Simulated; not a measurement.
# AcAs (zincblende): a single-point run

Wanted: a converged single-point run for AcAs (zincblende), and a check of what comes out. The structure is shown as the input types it.

Program: an electronic-structure code. Level of theory: DFT PBE, scalar-relativistic, plane waves, PAW. These are calculated values, not measurements.

**1. Starting point**

The structure is cubic, space group F-43m (No. 216). Conventional cell: a = 7.052 Å, b = 7.052 Å, c = 7.052 Å, α = 90.00°, β = 90.00°, γ = 90.00°. Ac (site symmetry -43m) is surrounded by 4 As at 3.05 Å. As (site symmetry -43m) is surrounded by 4 Ac at 3.05 Å.

Coordinates:

```xyz
2
Lattice="0.0000 3.5258 3.5258 3.5258 0.0000 3.5258 3.5258 3.5258 0.0000" Properties=species:S:1:pos:R:3 pbc="T T T"
Ac    0.0000    0.0000    0.0000
As    1.7629    1.7629    1.7629
```

**2. Running it**

File input.yaml:

```yaml
crystal:
  lattice:
    - [0.0, 3.5258435253, 3.5258435253]
    - [3.5258435253, 0.0, 3.5258435253]
    - [3.5258435253, 3.5258435253, 0.0]
  atoms:
    - { symbol: Ac, position: [0.0, 0.0, 0.0] }
    - { symbol: As, position: [0.25, 0.25, 0.25] }
basis:
  ecutwfc: 600
  ecutrho_ratio: 5
kpoints:
  mp_grid: { grid: [6, 6, 6] }
hamiltonian:
  xc: pbe
scf:
  occupations: { method: gaussian, width: 0.05 }
  max_iter: 75
output:
  forces: true
  stress: true
magnetization:
  spin_polarized: true
  initial_magnetization: 40
```

The run is started by

```console
> dft run input.yaml --threads 2 --pin off --max-ram 3072MiB --backend cpu --events-out ev --progress --plain --runs-dir out
```

**Question.** How will this run end, and is anything wrong with its input?

This run ends as converged, with warnings (given moment on shells, seeded moment not kept). Its log warns: «where an SCF of this run starts from atoms to list the orders of its open shells, Ac (site 0, from 0) starts with 1.00 μB on its 6d shell ...»

Look at the input: magnetization.spin_polarized is true; magnetization.initial_magnetization is 40. Such a setting often spoils a run (unrealistic starting moment). The run ends with a total moment of 0.00 μB. It still converged here, which does not make the setting sound.

Run again and compare: delete magnetization.spin_polarized and magnetization.initial_magnetization (the default then holds).

Timing: the run behind this (2 atoms in its input) took 11 s (wall time) on 2 threads of Arm Neoverse V1. The host was shared, and the program was a development build.
